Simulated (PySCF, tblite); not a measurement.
# C₆H₁₆GeSi: geometry, infrared bands and NMR shifts

Wanted: the infrared bands and NMR shifts of C₆H₁₆GeSi (`C=[C]([GeH3])CCCC[SiH3]`), by calculation.

Computed with tblite 0.8.0 and PySCF 2.14.0, with density-fitted response routines of our own, on a single molecule in the gas phase. Atoms count from 0, in the outputs and in this text.

## Step 1: The starting structure

24 atoms, charge 0, multiplicity 1; geometry from: force field or distance geometry start.

Bonds of the start (Å): C0–C1 1.35, C1–Ge2 1.93, C1–C3 1.50, C3–C4 1.54, C4–C5 1.54, C5–C6 1.53, C6–Si7 1.87, C0–H8 1.08, C0–H9 1.10, Ge2–H10 1.54, Ge2–H11 1.56, Ge2–H12 1.55, C3–H13 1.12, C3–H14 1.10, C4–H15 1.12, C4–H16 1.12, C5–H17 1.12, C5–H18 1.11, C6–H19 1.11, C6–H20 1.12, Si7–H21 1.47, Si7–H22 1.47, Si7–H23 1.47.

## Step 2: Relaxing the molecule with GFN2-xTB

The job: settings as JSON, then the geometry in Å.

```
{"job": {"kind": "relax", "xc": "GFN2-xTB", "basis": "xTB"}, "charge": 0, "multiplicity": 1}
C      2.711500    -1.474500     1.006100
C      2.363200    -0.665800    -0.020700
Ge     3.709700     0.494400    -0.768100
C      0.974000    -0.677000    -0.593200
C     -0.020600    -0.010000     0.374400
C     -1.435100     0.008300    -0.235300
C     -2.419900     0.686200     0.715000
Si    -4.136700     0.707400    -0.013800
H      3.715200    -1.464700     1.412300
H      1.971500    -2.149300     1.450000
H      4.878500    -0.352600    -1.308400
H      3.079700     1.314600    -1.931700
H      4.209600     1.468100     0.333700
H      0.669200    -1.735500    -0.782500
H      0.967100    -0.138300    -1.555400
H     -0.042600    -0.555500     1.346700
H      0.312900     1.039600     0.563200
H     -1.759900    -1.041600    -0.427400
H     -1.412700     0.564900    -1.192100
H     -2.105000     1.733600     0.918600
H     -2.461400     0.139600     1.687400
H     -5.068500     1.358700     0.921400
H     -4.580400    -0.669800    -0.250600
H     -4.131000     1.438700    -1.287600
```

Run with:

```
> OMP_NUM_THREADS=1 python probes_run.py task.json out
```

One launch serves the whole session: the jobs run in the order shown.

The program printed:

```text
step      E/eV     max force
  0    -669.54317    1.632
  1    -669.64282    1.098
  2    -669.70106    0.577
  3    -669.72571    0.299
  4    -669.73629    0.233
  5    -669.74174    0.148
  6    -669.74654    0.236
  7    -669.75014    0.201
  8    -669.75271    0.103
  9    -669.75452    0.088
 10    -669.75627    0.111
 11    -669.75775    0.131
 12    -669.75868    0.088
 13    -669.75918    0.037
 14    -669.75952    0.046
 15    -669.75984    0.048
 16    -669.76017    0.049
 17    -669.76053    0.048
 18    -669.76095    0.054
 19    -669.76139    0.049
 20    -669.76180    0.056
 21    -669.76214    0.048
 22    -669.76246    0.043
 23    -669.76280    0.051
 24    -669.76316    0.046
 25    -669.76353    0.048
 26    -669.76388    0.043
 27    -669.76424    0.049
 28    -669.76464    0.045
 29    -669.76509    0.056
 30    -669.76567    0.067
 31    -669.76645    0.071
 32    -669.76747    0.074
 33    -669.76867    0.082
 34    -669.76991    0.087
 35    -669.77113    0.082
 36    -669.77234    0.115
 37    -669.77355    0.115
 38    -669.77476    0.074
 39    -669.77589    0.071
 40    -669.77696    0.064
 41    -669.77802    0.093
 42    -669.77901    0.083
 43    -669.77990    0.070
 44    -669.78077    0.075
 45    -669.78162    0.076
 46    -669.78239    0.104
 47    -669.78352    0.077
 48    -669.78540    0.085
 49    -669.78665    0.087
 50    -669.78872    0.102
 51    -669.79011    0.077
 52    -669.79114    0.069
 53    -669.79196    0.067
 54    -669.79270    0.058
 55    -669.79330    0.054
 56    -669.79385    0.055
 57    -669.79444    0.062
 58    -669.79498    0.058
 59    -669.79546    0.056
 60    -669.79596    0.054
 61    -669.79645    0.059
 62    -669.79691    0.053
 63    -669.79726    0.045
 64    -669.79757    0.039
 65    -669.79794    0.047
 66    -669.79846    0.055
 67    -669.79903    0.052
 68    -669.79949    0.054
 69    -669.79986    0.049
 70    -669.80029    0.048
 71    -669.80091    0.057
 72    -669.80164    0.060
 73    -669.80227    0.055
 74    -669.80277    0.050
 75    -669.80329    0.048
 76    -669.80398    0.057
 77    -669.80478    0.054
 78    -669.80549    0.058
 79    -669.80612    0.049
 80    -669.80685    0.059
 81    -669.80780    0.069
 82    -669.80886    0.060
 83    -669.80985    0.068
 84    -669.81077    0.079
 85    -669.81177    0.067
 86    -669.81272    0.065
 87    -669.81327    0.067
 88    -669.81384    0.056
 89    -669.81425    0.041
 90    -669.81496    0.055
 91    -669.81547    0.059
 92    -669.81588    0.034
 93    -669.81605    0.028
 94    -669.81619    0.029
 95    -669.81640    0.036
 96    -669.81669    0.052
 97    -669.81706    0.054
 98    -669.81748    0.053
 99    -669.81795    0.038
100    -669.81841    0.037
101    -669.81886    0.053
102    -669.81933    0.059
103    -669.81988    0.050
104    -669.82049    0.068
105    -669.82110    0.055
106    -669.82169    0.059
107    -669.82232    0.057
108    -669.82294    0.056
109    -669.82360    0.049
110    -669.82410    0.048
111    -669.82439    0.049
112    -669.82467    0.033
113    -669.82491    0.029
114    -669.82529    0.059
115    -669.82552    0.054
116    -669.82591    0.038
117    -669.82622    0.036
118    -669.82654    0.048
119    -669.82688    0.062
120    -669.82730    0.058
121    -669.82767    0.048
122    -669.82794    0.053
123    -669.82827    0.039
124    -669.82885    0.060
125    -669.82962    0.078
126    -669.83066    0.088
127    -669.83157    0.082
128    -669.83252    0.060
129    -669.83352    0.061
130    -669.83460    0.081
131    -669.83393    0.244
132    -669.83657    0.112
133    -669.83748    0.085
134    -669.84045    0.074
135    -669.84136    0.070
136    -669.84229    0.080
137    -669.84324    0.066
138    -669.84382    0.052
139    -669.84461    0.049
140    -669.84518    0.050
141    -669.84561    0.049
142    -669.84590    0.042
143    -669.84612    0.028
144    -669.84629    0.024
145    -669.84639    0.019
146    -669.84648    0.021
147    -669.84658    0.021
148    -669.84667    0.022
149    -669.84675    0.020
150    -669.84683    0.017
151    -669.84691    0.021
152    -669.84702    0.021
153    -669.84712    0.018
154    -669.84719    0.016
155    -669.84725    0.016
156    -669.84732    0.021
157    -669.84739    0.016
158    -669.84746    0.017
159    -669.84754    0.017
160    -669.84765    0.026
161    -669.84780    0.031
162    -669.84798    0.028
163    -669.84814    0.028
164    -669.84826    0.024
165    -669.84839    0.028
166    -669.84856    0.031
167    -669.84878    0.034
168    -669.84901    0.034
169    -669.84922    0.036
170    -669.84943    0.035
171    -669.84969    0.042
172    -669.85003    0.048
173    -669.85040    0.050
174    -669.85075    0.044
175    -669.85098    0.036
176    -669.85112    0.021
177    -669.85120    0.020
178    -669.85128    0.017
179    -669.85136    0.020
180    -669.85144    0.024
181    -669.85150    0.017
182    -669.85154    0.013
183    -669.85158    0.013
184    -669.85161    0.015
185    -669.85164    0.013
186    -669.85165    0.007
```

Along the way: (not every step is listed)

```
step  energy from step 0 (eV)  largest force (eV/Å)
   0                   0.0000                1.6324
   1                  -0.0996                1.0976
   2                  -0.1579                0.5768
   3                  -0.1825                0.2989
   4                  -0.1931                0.2332
   5                  -0.1986                0.1481
   6                  -0.2034                0.2356
   7                  -0.2070                0.2008
   8                  -0.2095                0.1026
  25                  -0.2204                0.0478
  42                  -0.2358                0.0827
  59                  -0.2523                0.0561
  76                  -0.2608                0.0571
  93                  -0.2729                0.0278
 110                  -0.2809                0.0478
 127                  -0.2884                0.0816
 144                  -0.3031                0.0239
 161                  -0.3046                0.0312
 178                  -0.3081                0.0174
 181                  -0.3083                0.0166
 182                  -0.3084                0.0126
 183                  -0.3084                0.0128
 184                  -0.3084                0.0151
 185                  -0.3085                0.0130
 186                  -0.3085                0.0071
```

Close pairs (by a distance rule), those that changed most:

```
   bond  before (Å)  after (Å)  change (Å)
Ge2–H11       1.557      1.498      -0.059
Ge2–H12       1.553      1.498      -0.055
Ge2–H10       1.541      1.495      -0.047
 C6–Si7       1.865      1.901      +0.036
 C1–Ge2       1.928      1.959      +0.031
  C0–C1       1.353      1.325      -0.028
 C3–H13       1.118      1.093      -0.025
 C6–H20       1.116      1.092      -0.024
```

The next job starts from the end point, and lists it.

## Step 3: Harmonic vibrations with GFN2-xTB

The job: settings as JSON, then the geometry in Å.

```
{"job": {"kind": "ir", "xc": "GFN2-xTB", "basis": "xTB"}, "charge": 0, "multiplicity": 1}
C      3.035131    -1.895644     0.546146
C      2.366743    -0.913019    -0.039115
Ge     3.226522     0.815494    -0.372674
C      0.937061    -1.053918    -0.463295
C      0.051470    -0.048273     0.270935
C     -1.402742    -0.101666    -0.188341
C     -2.269700     0.909286     0.556527
Si    -4.080932     0.917328    -0.020543
H      4.065156    -1.776208     0.845402
H      2.589515    -2.858751     0.749153
H      4.713378     0.665133    -0.401939
H      2.778904     1.389604    -1.681408
H      2.912761     1.837833     0.676145
H      0.581889    -2.070451    -0.275431
H      0.866774    -0.863648    -1.539611
H      0.105121    -0.242608     1.345448
H      0.444145     0.960214     0.096078
H     -1.795432    -1.108682    -0.026702
H     -1.446495     0.098189    -1.261977
H     -1.839973     1.905359     0.426671
H     -2.222798     0.693958     1.626501
H     -4.829951     1.895581     0.770157
H     -4.660852    -0.414991     0.162414
H     -4.137430     1.279645    -1.438703
```

The program printed:

```text
mode    cm-1     km/mol
  1      33.7      0.12
  2      40.4      0.04
  3      77.3      0.00
  4      94.9      0.05
  5     103.1      0.03
  6     129.2      0.06
  7     137.4      0.18
  8     140.3      0.21
  9     238.6      0.05
 10     293.2      4.72
 11     321.5      2.53
 12     342.7      2.96
 13     421.0     14.23
 14     510.0     33.46
 15     520.0     91.92
 16     541.6     58.34
 17     559.4     52.93
 18     581.5     48.18
 19     708.7      7.25
 20     735.2     14.20
 21     766.4     44.03
 22     779.6    384.41
 23     781.5     42.85
 24     789.8    224.85
 25     791.6    201.41
 26     800.2    397.60
 27     851.5    113.03
 28     874.2    100.74
 29     884.1     29.30
 30     902.9     29.14
 31     958.9      2.60
 32    1014.0     10.75
 33    1060.5      6.15
 34    1070.1      2.84
 35    1087.6      9.25
 36    1099.9      0.86
 37    1191.2      6.59
 38    1212.5     10.81
 39    1235.5      1.72
 40    1273.4      0.77
 41    1279.0      2.39
 42    1288.8      0.20
 43    1336.2      3.82
 44    1365.7      1.62
 45    1413.8      0.19
 46    1478.2      1.16
 47    1482.3      0.12
 48    1488.6      0.79
 49    1498.8      0.13
 50    1679.3      2.56
 51    1968.7    161.39
 52    2048.3    457.14
 53    2069.7    490.72
 54    2253.9    398.96
 55    2258.2    321.59
 56    2262.2    207.24
 57    2915.9     29.46
 58    2927.9     40.12
 59    2951.2      0.32
 60    2960.2     14.75
 61    2961.3     40.07
 62    2967.4    138.98
 63    2972.4     12.23
 64    2976.7    101.83
 65    3058.4     41.26
 66    3082.9     53.77
```

Which atoms move in the most intense modes:

```
cm⁻¹  km/mol                                   atoms
 780   384.4            H10 22 %, H11 21 %, H12 18 %
 790   224.8                      H21 28 %, H22 12 %
 800   397.6  Si7 23 %, H21 20 %, H23 17 %, H22 17 %
2048   457.1                      H12 56 %, H11 40 %
2070   490.7                      H10 72 %, H11 22 %
2254   399.0                      H23 70 %, H22 26 %
2258   321.6            H22 63 %, H23 22 %, H21 12 %
2262   207.2                                H21 84 %
```

## Step 4: NMR shieldings: PBE0/pcSseg-1

Settings changed since step 3:

```diff
@@ -1,2 +1,2 @@
-{"job": {"kind": "ir", "xc": "GFN2-xTB", "basis": "xTB"}, "charge": 0, "multiplicity": 1}
+{"job": {"kind": "nmr", "xc": "PBE0", "basis": "pcSseg-1"}, "charge": 0, "multiplicity": 1}
 C      3.035131    -1.895644     0.546146
```

Method: GIAO PBE0/pcSseg-1 NMR shielding, non-relativistic, gas phase.

The program printed:

```text
coarse grid: 84464 points
cycle   1  E = -2603.6965656939  dE = -1.500e-01  |g| = 9.254e-01  |ddm| = 4.355e+00
cycle   2  E = -2603.6697778013  dE =  2.679e-02  |g| = 9.385e-01  |ddm| = 1.081e+00
cycle   3  E = -2603.7804427633  dE = -1.107e-01  |g| = 8.349e-02  |ddm| = 6.807e-01
cycle   4  E = -2603.7816970929  dE = -1.254e-03  |g| = 2.623e-02  |ddm| = 9.731e-02
cycle   5  E = -2603.7818480654  dE = -1.510e-04  |g| = 1.002e-02  |ddm| = 2.819e-02
cycle   6  E = -2603.7818726800  dE = -2.461e-05  |g| = 2.372e-03  |ddm| = 1.072e-02
cycle   7  E = -2603.7818739832  dE = -1.303e-06  |g| = 5.981e-04  |ddm| = 2.490e-03
final grid: 178168 points
cycle   8  E = -2603.7818940304  dE = -8.323e-08  |g| = 7.552e-04  |ddm| = 3.563e-03
cycle   9  E = -2603.7818939043  dE =  1.261e-07  |g| = 1.065e-03  |ddm| = 1.517e-03
cycle  10  E = -2603.7818941523  dE = -2.480e-07  |g| = 1.238e-04  |ddm| = 9.076e-04
cycle  11  E = -2603.7818941562  dE = -3.884e-09  |g| = 1.509e-05  |ddm| = 1.183e-04
cycle  12  E = -2603.7818941563  dE = -4.547e-11  |g| = 3.824e-06  |ddm| = 2.133e-05
converged SCF energy = -2603.7818941563

GIAO shielding tensors (ppm)
atom      isotropic    diamagn.    paramagn.     s11        s22        s33       span
  0 C       54.395     249.742    -195.346    -57.647     77.662    143.171    200.819
  1 C       31.357     263.132    -231.775    -79.896     16.499    157.466    237.362
  2 Ge    1566.358    2755.106   -1188.748   1450.806   1557.938   1690.329    239.523
  3 C      139.688     247.645    -107.957    121.846    133.142    164.076     42.230
  4 C      145.110     252.910    -107.800    124.897    138.875    171.559     46.662
  5 C      154.951     251.813     -96.863    140.112    150.357    174.383     34.271
  6 C      174.201     250.247     -76.047    164.696    166.157    191.749     27.054
  7 Si     420.090     878.307    -458.216    391.614    399.469    469.188     77.574
  8 H       26.112      29.196      -3.084     22.822     23.605     31.910      9.088
  9 H       25.599      31.385      -5.786     22.009     24.640     30.150      8.141
 10 H       28.048      29.217      -1.169     21.366     22.825     39.952     18.586
 11 H       27.992      29.263      -1.271     21.267     24.079     38.629     17.362
 12 H       27.673      29.570      -1.897     20.902     23.839     38.278     17.377
 13 H       29.406      34.662      -5.255     25.058     29.895     33.267      8.209
 14 H       29.329      33.272      -3.943     25.817     29.840     32.331      6.514
 15 H       30.444      35.899      -5.456     26.278     31.957     33.096      6.818
 16 H       30.146      36.142      -5.996     24.033     30.376     36.030     11.997
 17 H       30.336      34.984      -4.649     24.732     31.733     34.542      9.810
 18 H       30.441      35.211      -4.770     25.173     32.014     34.135      8.962
 19 H       30.973      32.109      -1.136     25.720     31.128     36.072     10.352
 20 H       30.933      31.763      -0.830     25.928     30.558     36.312     10.384
 21 H       27.750      27.081       0.669     24.235     25.350     33.665      9.429
 22 H       27.935      27.870       0.065     24.451     26.349     33.006      8.556
 23 H       27.923      27.897       0.027     24.452     26.444     32.873      8.421
```

It took 1.9 min on 1 thread of Intel Xeon at 2.70GHz, shared host; peak memory 1.2 GiB.

The references, computed at this level on geometries of the same kind, shield at (ppm): 1H TMS 31.72, 13C TMS 186.9, 29Si TMS 349.2, 73Ge GeMe4 1331. Their shielding less the atom's gives the shift. The references are single molecules in the gas phase. Atoms listed in one row are averaged.

```
        atoms                          environment  σ (ppm)  δ (ppm)
           C1      fully substituted alkene carbon     31.4    155.6
           C0                 terminal =CH2 carbon     54.4    132.5
           C3                      allylic sp3 CH2    139.7     47.2
           C4                              sp3 CH2    145.1     41.8
           C5                              sp3 CH2    155.0     32.0
           C6                 sp3 CH2 bonded to Si    174.2     12.7
           H9   hydrogen on a terminal =CH2 carbon    25.60     6.12
           H8   hydrogen on a terminal =CH2 carbon    26.11     5.60
H21, H22, H23    hydrogen on a silicon bonded to C    27.87     3.85
H10, H11, H12  hydrogen on a germanium bonded to C    27.90     3.81
     H13, H14       hydrogen on an allylic sp3 CH2    29.37     2.35
     H15, H16               hydrogen on an sp3 CH2    30.29     1.42
     H17, H18               hydrogen on an sp3 CH2    30.39     1.33
     H19, H20  hydrogen on an sp3 CH2 bonded to Si    30.95     0.76
          Ge2           germanium bonded to C, 3 H     1566     -235
          Si7             silicon bonded to C, 3 H    420.1    -70.9
```

Charges from the same density, by scheme (e):

```
atoms  Mulliken    IAO  Hirshfeld  ESP fit
   C0     -0.06  -0.31      -0.11    -0.51
   C1     -0.61  -0.20      -0.07     0.03
  Ge2      0.33   0.46       0.29     0.21
   C3     -0.09  -0.25      -0.07    -0.15
   C4     -0.26  -0.24      -0.06     0.10
   C5     -0.25  -0.24      -0.07     0.15
   C6     -0.51  -0.53      -0.15    -0.23
  Si7      0.51   0.60       0.31     0.37
```

Mayer bond orders: C0–C1 1.98, C1–Ge2 0.83, C1–C3 1.03, C3–C4 1.01, C4–C5 1.05, C5–C6 1.04, C6–Si7 0.92.

## Step 5: Results

| quantity | value |
| --- | --- |
| strongest single infrared mode (GFN2-xTB) | 2070 cm⁻¹, 491 km/mol |
| zero-point energy (GFN2-xTB) | 118.5 kcal/mol |
| 13C shifts against TMS (PBE0/pcSseg-1) | 155.6, 132.5, 47.2, 41.8, 32.0, 12.7 ppm |
| 1H shifts against TMS (PBE0/pcSseg-1, means over atoms taken as alike) | 6.12, 5.60, 3.85, 3.81, 2.35, 1.42, 1.33, 0.76 ppm |
| 73Ge shifts against GeMe4 (PBE0/pcSseg-1) | -235 ppm |
| 29Si shifts against TMS (PBE0/pcSseg-1) | -70.9 ppm |

The optimisation took 186 steps and gained 0.308 eV; among the close pairs (by a distance rule), Ge2–H11 changed most, from 1.557 to 1.498 Å. All 66 modes are real, so the xTB geometry is a minimum. The strongest single mode, at 2070 cm⁻¹, moves mainly H10. GFN2-xTB is a fitted tight-binding method: band positions and strengths are rough. Its intensities can rank the bands wrongly. C1 (fully substituted alkene carbon) lies farthest downfield among carbon, at 155.6 ppm; as expected for a trigonal carbon in a double bond. Spin-orbit coupling is left out, which matters for shieldings and couplings at and beside the heavy atoms.
